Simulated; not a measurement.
What does this script print? It uses the DFT code, driven from Python.

`alloy_bas.py`:
```python
"""Mixing of S and Te on the rocksalt lattice, after relaxing cells and atoms."""

from collections import Counter
import warnings

import dft as az
import numpy as np


def rocksalt(a_site, b_site, a):
    return (
        az.Lattice.fcc(a)
        .space_group(225)
        .atom(a_site, (0, 0, 0))
        .atom(b_site, (0.5, 0.5, 0.5))
        .primitive()
    )

A_FIRST, A_LAST = 6.39, 6.82


def compute(name, crystal):
    calc = (
        crystal.calculation()
        .pseudopotentials("nc")
        .functional("pbe")
        .kpoints(spacing=0.34)
        .occupations("cold", width=0.02)
        .band_table()
    )
    calc = calc.relax(force_tolerance=0.02, cell=True)
    return calc.run(threads=1)

def relaxed_twice(name, crystal):
    # the second pass draws mesh and plane waves anew for the relaxed cell
    first = compute(name, crystal)
    again = az.Crystal(lattice=az.Lattice.of(first.lattice.cell_ang))
    for site in first.report["lattice"]["sites"]:
        again = again.atom(site["symbol"], site["position_frac"])
    return compute(name, again)


def volume_per_atom(outcome):
    return abs(np.linalg.det(outcome.lattice.cell_ang)) / len(outcome.lattice.sites)


def counts(outcome):
    return Counter(site.symbol for site in outcome.lattice.sites)


def gap_ev(outcome):
    # nan where the run reports no band edges: a metal, overlapping bands, or a gap that is small against the smearing
    edges = outcome.report.get("band_edges_ev")
    return edges[1] - edges[0] if edges else float("nan")


def main() -> None:
    warnings.simplefilter("ignore", az.DeckWarning)

    # swap the mixed sites of the conventional cell one by one
    phases = {}
    for k in range(4 + 1):
        a = A_FIRST + (A_LAST - A_FIRST) * k / 4
        cell = rocksalt("Ba", "S", a).conventional().resolved()
        sites = [site.position for site in cell.sites if site.symbol == "S"]
        for position in sites[:k]:
            cell = cell.substitution("Te", at=position, replaces="S")
        phases[f"S{4 - k}Te{k}"] = cell.resolved()

    done = {name: relaxed_twice(name, crystal) for name, crystal in phases.items()}

    # x is the share of the second element on the mixed sites; both end members stand on this same lattice
    x = {name: counts(o)["Te"] / (counts(o)["S"] + counts(o)["Te"]) for name, o in done.items()}
    first, last = min(x, key=x.get), max(x, key=x.get)
    energy = {name: o.report["energy_sigma0_ev"] / len(o.lattice.sites) for name, o in done.items()}
    volume = {name: volume_per_atom(o) for name, o in done.items()}
    rows = []
    for name in sorted(done, key=x.get):
        line = lambda table: (1 - x[name]) * table[first] + x[name] * table[last]
        rows.append((name, x[name], 1000 * (energy[name] - line(energy)), volume[name], 100 * (volume[name] / line(volume) - 1), gap_ev(done[name])))
    print("      cell       x(Te)  E_mix (meV/atom)  V (A^3/atom)  excess V (%)    gap (eV)")
    for row in rows:
        print(f"{str(row[0]):>10}  {row[1]:10.3f}  {row[2]:+16.1f}  {row[3]:12.3f}  {row[4]:+12.2f}  {row[5]:10.2f}")
    # a fit of these few cells to Omega x(1 - x); small periodic cells, not a random solution
    shape = np.array([row[1] * (1 - row[1]) for row in rows])
    print("Omega =", round(float(shape @ [row[2] for row in rows] / (shape @ shape)), 1), "meV/atom")


if __name__ == "__main__":
    main()
```

```console
$ python alloy_bas.py
      cell       x(Te)  E_mix (meV/atom)  V (A^3/atom)  excess V (%)    gap (eV)
     S4Te0       0.000              +0.0        33.253         +0.00        2.23
     S3Te1       0.250             +72.3        36.272         +0.83        1.99
     S2Te2       0.500             +86.7        39.076         +0.98        1.79
     S1Te3       0.750             +59.1        41.694         +0.67        1.74
     S0Te4       1.000              +0.0        44.138         +0.00        1.65
Omega = 348.6 meV/atom
```

Caveats:
- The settings weren't tested for convergence.
- Along an axis with an odd division the mesh misses the point at one half; a gap read on a finite mesh is an upper bound on this functional's gap.
- Semilocal gaps usually lie well under measured ones.
- Gaps and levels are Kohn-Sham values on a finite set of k-points, without spin-orbit coupling.
- These are small ordered cells, with both end members on the same lattice, which need not be their own; they aren't random solutions. Differences under 10 to 15 meV an atom lie within the error of mesh and functional.
- The cells are prototypes set up for this calculation and needn't exist.
- Finished in 4.8 min on 1 thread of AMD EPYC 9R45 96-Core Processor (Zen 5) (shared host), peak memory 1.4 GiB.
